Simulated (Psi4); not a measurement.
**r2SCAN/def2-SVP run of C2H3ClSi (SMILES ClC1=C[SiH2]1)**

What is the vertical singlet–triplet gap of C2H3ClSi at r2SCAN/def2-SVP? Input form: a Python script.

Program for the calculation: Psi4 1.11.

### Step 1. The structure to begin with

The species is C2H3ClSi (7 atoms), meant as a singlet with charge 0. SMILES: `ClC1=C[SiH2]1`. The shape is that of a PBE0-D4/def2-TZVP optimisation.

Bond lengths: Cl1–C2 1.700 Å, C2–C3 1.327 Å, C2–Si4 1.804 Å, C3–Si4 1.819 Å, C3–H5 1.082 Å, Si4–H6 1.482 Å, Si4–H7 1.482 Å. Some angles: Cl1–C2–C3 135.8°, Cl1–C2–Si4 155.1°, C3–C2–Si4 69.2°, C2–C3–Si4 67.9°, C2–Si4–C3 43.0°, C2–C3–H5 137.0°, Si4–C3–H5 155.1°, C2–Si4–H6 121.6°, C2–Si4–H7 121.6°, C3–Si4–H6 121.6°.

### Step 2. Energy and forces at r2SCAN/def2-SVP

Input file c2h3clsi.xyz:

```xyz
7
C2H3ClSi
Cl    -1.169200    -2.293300     0.411500
C     -0.358000    -0.819900     0.163200
C      0.836800    -0.330000     0.466700
Si    -0.185900     0.871600    -0.438900
H      1.727500    -0.673800     0.975600
H     -0.837800     2.011300     0.248800
H      0.047800     1.166200    -1.872600
```

Input file calc.py:

```python
import psi4

psi4.set_memory('1600 MB')
psi4.set_num_threads(1)
psi4.set_output_file('run.log', False)

with open('c2h3clsi.xyz') as f:
    atoms = ''.join(f.readlines()[2:])
mol = psi4.geometry('0 1\n' + atoms + 'symmetry c1')

psi4.set_options({
    'reference': 'rks',
    'puream': True,
    'e_convergence': 1e-09,
    'd_convergence': 1e-08,
    'scf_type': 'pk',
    'dft_radial_points': 99,
    'dft_spherical_points': 590,
})

E, wfn = psi4.gradient("r2scan/def2-SVP", molecule=mol, return_wfn=True)
psi4.oeprop(wfn, "MAYER_INDICES", "DIPOLE", "WIBERG_LOWDIN_INDICES", title="R2SCAN")
print('gradient / Eh bohr^-1')
print(E.np.round(6))
print(f'energy = {wfn.energy():.10f} Eh')
```

The run is started by

```
$ python calc.py
```

run.log:

```text
[ 0.0073352   0.00482987  0.0011516 ]
 [-0.0074061  -0.00230479 -0.00218759]
 [ 0.00239401 -0.00865199  0.00445348]
 [-0.0069472   0.00215617 -0.00375327]
 [ 0.00109244 -0.0022162  -0.00122709]
 [-0.00051211 -0.00067855  0.00261407]]
063/5.0006002

    h
    h
    h

    -----------------------------------------------------------------------

    Memory:     1.5 GiB
    Threads:    1
                ecpint, einsums, f̶o̶r̶t̶e̶, gauxc, gcp, g̶d̶m̶a̶, geometric, g̶p̶u̶_̶d̶f̶c̶c̶,
                i̶n̶t̶e̶g̶r̶a̶t̶o̶r̶x̶x̶, i̶p̶i̶, libefp, m̶d̶i̶, m̶p̶2̶d̶, m̶r̶c̶c̶, ooo,
                o̶p̶e̶n̶f̶e̶r̶m̶i̶o̶n̶p̶s̶i̶4̶, pcmsolver, p̶s̶i̶4̶f̶o̶c̶k̶c̶i̶, p̶s̶i̶x̶a̶s̶,
                p̶y̶e̶i̶n̶s̶u̶m̶s̶, r̶e̶s̶p̶, s̶i̶m̶i̶n̶t̶, s̶n̶s̶m̶p̶2̶,
                v̶2̶r̶d̶m̶_̶c̶a̶s̶s̶c̶f̶

gradient() will perform analytic gradient computation.

   => Loading Basis Set <=

    Name: DEF2-SVP
    Role: ORBITAL
    Keyword: BASIS

         ---------------------------------------------------------
                                   SCF
                              RKS Reference
                        1 Threads,   1525 MiB Core
         ---------------------------------------------------------

  ==> Geometry <==

    Molecular point group: c1
    Full point group: C1

    Geometry (in Angstrom), charge = 0, multiplicity = 1:

       Center              X                  Y                   Z               Mass
    ------------   -----------------  -----------------  -----------------  -----------------
         CL          -0.731316441538    -1.547657617312     0.311286458102    34.968852682000
         C            0.079883558462    -0.074257617312     0.062986458102    12.000000000000
         C            1.274683558462     0.415642382688     0.366486458102    12.000000000000
         SI           0.251983558462     1.617242382688    -0.539113541898    27.976926534650
         H            2.165383558462     0.071842382688     0.875386458102     1.007825032230
         H           -0.399916441538     2.756942382688     0.148586458102     1.007825032230
         H            0.485683558462     1.911842382688    -1.972813541898     1.007825032230

  Running in c1 symmetry.

  Rotational constants: A =      0.53782  B =      0.08216  C =      0.07314 [cm^-1]
  Rotational constants: A =  16123.40411  B =   2463.19322  C =   2192.80981 [MHz]
  Nuclear repulsion =  179.922318629891919

  Charge       = 0
  Multiplicity = 1
  Electrons    = 46
  Nalpha       = 23
  Nbeta        = 23

  ==> Algorithm <==

  SCF Algorithm Type is PK.
  DIIS enabled.
  MOM disabled.
  Fractional occupation disabled.
  Guess Type is SAD.
  Energy threshold   = 1.00e-09
  Density threshold  = 1.00e-08
  Integral threshold = 1.00e-12

  ==> Primary Basis <==

  Basis Set: DEF2-SVP
    Blend: DEF2-SVP
    Number of shells: 37
    Number of basis functions: 79
    Number of Cartesian functions: 83
    Spherical Harmonics?: true
    Max angular momentum: 2

  ==> DFT Potential <==

   => LibXC <=

    Version 7.1.2

   => Composite Functional: R2SCAN <=

    r2SCAN Meta-GGA XC Functional  (0.1021/acs.jpclett.0c02405)

    Deriv               =              1
    GGA                 =           TRUE
    Meta                =           TRUE

    Exchange Hybrid     =          FALSE
    MP2 Hybrid          =          FALSE

   => Exchange Functionals <=

    1.0000   XC_MGGA_X_R2SCAN

   => Correlation Functionals <=

    1.0000   XC_MGGA_C_R2SCAN

   => LibXC Density Thresholds  <==

    XC_MGGA_C_R2SCAN:  1.00E-15
    XC_MGGA_X_R2SCAN:  1.00E-11

   => Molecular Quadrature <=

    Radial Scheme          =       TREUTLER
    Pruning Scheme         =           NONE
    Nuclear Scheme         =       TREUTLER

    Blocking Scheme        =         OCTREE
    BS radius alpha        =              1
    Pruning alpha          =              1
    Radial Points          =             99
    Spherical Points       =            590
    Total Points           =         386699
    Total Blocks           =           2782
    Max Points             =            256
    Max Functions          =             77
    Weights Tolerance      =       1.00E-15

  ==> Integral Setup <==

  Using in-core PK algorithm.
   Calculation information:
      Number of atoms:                   7
      Number of AO shells:              37
      Number of primitives:             75
      Number of atomic orbitals:        83
      Number of basis functions:        79

      Integral cutoff                 1.00e-12
      Number of threads:                 1

  Performing in-core PK
  Using 9988760 doubles for integral storage.
  We computed 223535 shell quartets total.
  Whereas there are 247456 unique shell quartets.

  ==> DiskJK: Disk-Based J/K Matrices <==

    J tasked:                  Yes
    K tasked:                   No
    wK tasked:                  No
    Memory [MiB]:              297
    Schwarz Cutoff:          1E-12

  Cached 33.4% of DFT collocation blocks in 0.572 [GiB].

  Minimum eigenvalue in the overlap matrix is 2.3200125941E-03.
  Reciprocal condition number of the overlap matrix is 4.6023660415E-04.
    Using symmetric orthogonalization.

  ==> Pre-Iterations <==

  SCF Guess: Superposition of Atomic Densities via on-the-fly atomic UHF (no occupation information).

   -------------------------
    Irrep   Nso     Nmo
   -------------------------
     A         79      79
   -------------------------
    Total      79      79
   -------------------------

  ==> Iterations <==

                        Total Energy        Delta E     RMS |[F,P]|

   @RKS iter SAD:  -827.15139925790243   -8.27151e+02   0.00000e+00
   @RKS iter   1:  -826.86260127192850    2.88798e-01   1.00934e-02 DIIS/ADIIS
   @RKS iter   2:  -826.09687379339266    7.65727e-01   1.63655e-02 DIIS/ADIIS
   @RKS iter   3:  -827.22539913056733   -1.12853e+00   1.20902e-03 DIIS/ADIIS
   @RKS iter   4:  -827.22830461288709   -2.90548e-03   1.02688e-03 DIIS/ADIIS
   @RKS iter   5:  -827.23264642486811   -4.34181e-03   3.09374e-04 DIIS/ADIIS
   @RKS iter   6:  -827.23289441474572   -2.47990e-04   1.36958e-04 DIIS/ADIIS
   @RKS iter   7:  -827.23295951985642   -6.51051e-05   2.05743e-05 DIIS
   @RKS iter   8:  -827.23296130499330   -1.78514e-06   5.16655e-06 DIIS
   @RKS iter   9:  -827.23296143024675   -1.25253e-07   6.73523e-07 DIIS
   @RKS iter  10:  -827.23296143243726   -2.19052e-09   6.81285e-08 DIIS
   @RKS iter  11:  -827.23296143245761   -2.03499e-11   1.32487e-08 DIIS
   @RKS iter  12:  -827.23296143245693    6.82121e-13   2.50563e-09 DIIS
  Energy and wave function converged.

  ==> Post-Iterations <==

   Electrons on quadrature grid:
      Ntotal   =   46.0000000533 ; deviation = 5.326e-08

    Orbital Energies [Eh]
    ---------------------

    Doubly Occupied:

       1A   -101.182437     2A    -65.836818     3A    -10.107976
       4A    -10.067133     5A     -9.383232     6A     -7.134377
       7A     -7.124385     8A     -7.122995     9A     -5.227521
      10A     -3.573062    11A     -3.572399    12A     -3.570805
      13A     -0.844674    14A     -0.755499    15A     -0.519097
      16A     -0.492651    17A     -0.444017    18A     -0.371868
      19A     -0.359754    20A     -0.325707    21A     -0.283868
      22A     -0.253580    23A     -0.250037

    Virtual:

      24A     -0.039667    25A     -0.029654    26A      0.042728
      27A      0.046119    28A      0.062004    29A      0.109534
      30A      0.139195    31A      0.177858    32A      0.273300
      33A      0.322253    34A      0.349461    35A      0.371106
      36A      0.417940    37A      0.417980    38A      0.461260
      39A      0.497467    40A      0.515285    41A      0.554059
      42A      0.585872    43A      0.592681    44A      0.595657
      45A      0.620638    46A      0.657531    47A      0.686034
      48A      0.740252    49A      0.742471    50A      0.750382
      51A      0.772193    52A      0.804839    53A      0.842077
      54A      0.874487    55A      0.877170    56A      0.951218
      57A      0.968328    58A      1.056127    59A      1.109451
      60A      1.301541    61A      1.386405    62A      1.410739
      63A      1.549986    64A      1.557816    65A      1.599682
      66A      1.651019    67A      1.686953    68A      1.791414
      69A      1.848023    70A      2.011520    71A      2.028820
      72A      2.056135    73A      2.172942    74A      2.292458
      75A      2.305362    76A      2.427657    77A      2.483795
      78A      2.763965    79A      3.166209

    Final Occupation by Irrep:
              A
    DOCC [    23 ]
    NA   [    23 ]
    NB   [    23 ]

  @RKS Final Energy:  -827.23296143245693

   => Energetics <=

    Nuclear Repulsion Energy =            179.9223186298919188
    One-Electron Energy =               -1497.7801920012634582
    Two-Electron Energy =                 551.6222828845112645
    DFT Exchange-Correlation Energy =     -60.9973709455965292
    Empirical Dispersion Energy =           0.0000000000000000
    VV10 Nonlocal Energy =                  0.0000000000000000
    Total Energy =                       -827.2329614324569320

Computation Completed

Properties will be evaluated at   0.000000,   0.000000,   0.000000 [a0]

Properties computed using the SCF density matrix

 Multipole Moments:

 ------------------------------------------------------------------------------------
     Multipole            Electronic (a.u.)      Nuclear  (a.u.)        Total (a.u.)
 ------------------------------------------------------------------------------------

 L = 1.  Multiply by 2.5417464519 to convert [e a0] to [Debye]
 Dipole X            :         -2.5147422            2.7853499            0.2706077
 Dipole Y            :         -5.5482597            5.8962282            0.3479685
 Dipole Z            :          1.1605864           -1.1862244           -0.0256380
 Magnitude           :                                                    0.4415517

 ------------------------------------------------------------------------------------

	total time  =         25 seconds =       0.42 minutes

         ------------------------------------------------------------
                                   SCF GRAD
         ------------------------------------------------------------

  ==> Geometry <==

    Molecular point group: c1
    Full point group: C1

    Geometry (in Angstrom), charge = 0, multiplicity = 1:

       Center              X                  Y                   Z               Mass
    ------------   -----------------  -----------------  -----------------  -----------------
         CL          -0.731316441538    -1.547657617312     0.311286458102    34.968852682000
         C            0.079883558462    -0.074257617312     0.062986458102    12.000000000000
         C            1.274683558462     0.415642382688     0.366486458102    12.000000000000
         SI           0.251983558462     1.617242382688    -0.539113541898    27.976926534650
         H            2.165383558462     0.071842382688     0.875386458102     1.007825032230
         H           -0.399916441538     2.756942382688     0.148586458102     1.007825032230
         H            0.485683558462     1.911842382688    -1.972813541898     1.007825032230

  Nuclear repulsion =  179.922318629891919

  ==> Basis Set <==

  Basis Set: DEF2-SVP
    Blend: DEF2-SVP
    Number of shells: 37
    Number of basis functions: 79
    Number of Cartesian functions: 83
    Spherical Harmonics?: true
    Max angular momentum: 2

  ==> DirectJKGrad: Integral-Direct SCF Gradients <==

    Gradient:                    1
    J tasked:                  Yes
    K tasked:                   No
    wK tasked:                  No
    Integrals threads:           1
    Schwarz Cutoff:          1E-12

  ==> DFT Potential <==

   => LibXC <=

    Version 7.1.2

   => Composite Functional: R2SCAN <=

    r2SCAN Meta-GGA XC Functional  (0.1021/acs.jpclett.0c02405)

    Deriv               =              1
    GGA                 =           TRUE
    Meta                =           TRUE

    Exchange Hybrid     =          FALSE
    MP2 Hybrid          =          FALSE

   => Exchange Functionals <=

    1.0000   XC_MGGA_X_R2SCAN

   => Correlation Functionals <=

    1.0000   XC_MGGA_C_R2SCAN

   => LibXC Density Thresholds  <==

    XC_MGGA_C_R2SCAN:  1.00E-15
    XC_MGGA_X_R2SCAN:  1.00E-11

   => Molecular Quadrature <=

    Radial Scheme          =       TREUTLER
    Pruning Scheme         =           NONE
    Nuclear Scheme         =       TREUTLER

    Blocking Scheme        =         OCTREE
    BS radius alpha        =              1
    Pruning alpha          =              1
    Radial Points          =             99
    Spherical Points       =            590
    Total Points           =         386699
    Total Blocks           =           2782
    Max Points             =            256
    Max Functions          =             77
    Weights Tolerance      =       1.00E-15

  -Total Gradient:
     Atom            X                  Y                   Z
    ------   -----------------  -----------------  -----------------
       1        0.003411362616     0.005725322101    -0.000860985019
       2        0.007335202678     0.004829868869     0.001151597677
       3       -0.007406101394    -0.002304788542    -0.002187589170
       4        0.002394007473    -0.008651986406     0.004453476905
       5       -0.006947195078     0.002156172772    -0.003753270106
       6        0.001092443937    -0.002216203848    -0.001227094673
       7       -0.000512114596    -0.000678548817     0.002614066878

	total time  =          4 seconds =       0.07 minutes

Properties will be evaluated at   0.000000,   0.000000,   0.000000 [a0]

Properties computed using the R2SCAN density matrix

 Multipole Moments:

 ------------------------------------------------------------------------------------
     Multipole            Electronic (a.u.)      Nuclear  (a.u.)        Total (a.u.)
 ------------------------------------------------------------------------------------

 L = 1.  Multiply by 2.5417464519 to convert [e a0] to [Debye]
 Dipole X            :         -2.5147422            2.7853499            0.2706077
 Dipole Y            :         -5.5482597            5.8962282            0.3479685
 Dipole Z            :          1.1605864           -1.1862244           -0.0256380
 Magnitude           :                                                    0.4415517

 ------------------------------------------------------------------------------------

  Mayer Bond Indices:

  Irrep: 1 Size: 7 x 7

                 1                   2                   3                   4                   5

    1     0.00000000000000     1.01772331945615     0.09351082840372     0.08447389456919     0.00681961334144
    2     1.01772331945615     0.00000000000000     1.59496115199058     1.00414181693721    -0.02481311249165
    3     0.09351082840372     1.59496115199058     0.00000000000000     1.01501655797889     0.98430668411797
    4     0.08447389456919     1.00414181693721     1.01501655797889     0.00000000000000     0.02840490623493
    5     0.00681961334144    -0.02481311249165     0.98430668411797     0.02840490623493     0.00000000000000
    6     0.00223584246806     0.00829939572142     0.01177430304801     0.92552453034748     0.00021080665465
    7     0.00223590295239     0.00830091656200     0.01177610233463     0.92552269992018     0.00021085187629

                 6                   7

    1     0.00223584246806     0.00223590295239
    2     0.00829939572142     0.00830091656200
    3     0.01177430304801     0.01177610233463
    4     0.92552453034748     0.92552269992018
    5     0.00021080665465     0.00021085187629
    6     0.00000000000000     0.02027550372861
    7     0.02027550372861     0.00000000000000

  Atomic Valences:

 #  #
 Irrep: 1
      1:    1.206999401190950
      2:    3.608613488175727
      3:    3.711345627873804
      4:    3.983084405987898
      5:    0.995139749733637
      6:    0.968320381968235
      7:    0.968321977374112

  Wiberg Bond Indices using Orthogonal Lowdin Orbitals:

  Irrep: 1 Size: 7 x 7

                 1                   2                   3                   4                   5

    1     0.00000000000000     1.32516486527813     0.17488110948433     0.11761755998963     0.00976062254731
    2     1.32516486527813     0.00000000000000     1.90929577439741     1.10674031861206     0.07267023309625
    3     0.17488110948433     1.90929577439741     0.00000000000000     1.11209566979986     0.95324787474022
    4     0.11761755998963     1.10674031861206     1.11209566979986     0.00000000000000     0.05892468377022
    5     0.00976062254731     0.07267023309625     0.95324787474022     0.05892468377022     0.00000000000000
    6     0.00284365056499     0.02377311204088     0.02560284815633     0.95718477211922     0.00118978227118
    7     0.00284352910231     0.02377130768930     0.02560439087974     0.95718222381841     0.00118991149175

                 6                   7

    1     0.00284365056499     0.00284352910231
    2     0.02377311204088     0.02377130768930
    3     0.02560284815633     0.02560439087974
    4     0.95718477211922     0.95718222381841
    5     0.00118978227118     0.00118991149175
    6     0.00000000000000     0.02237043717766
    7     0.02237043717766     0.00000000000000

  Atomic Valences:

 #  #
 Irrep: 1
      1:    1.633111336966698
      2:    4.461415611114014
      3:    4.200727667457885
      4:    4.309745228109396
      5:    1.096983107916921
      6:    1.032964602330258
      7:    1.032961800159168
```

Standard output:

```text
gradient / Eh bohr^-1
[[ 0.003411  0.005725 -0.000861]
 [ 0.007335  0.00483   0.001152]
 [-0.007406 -0.002305 -0.002188]
 [ 0.002394 -0.008652  0.004453]
 [-0.006947  0.002156 -0.003753]
 [ 0.001092 -0.002216 -0.001227]
 [-0.000512 -0.000679  0.002614]]
energy = -827.2329614325 Eh
```

Wall time 31 s (1 thread of Intel Xeon Platinum 8488C (Sapphire Rapids), shared host); peak memory 0.89 GiB.

(Continued in part 2 of 2.)
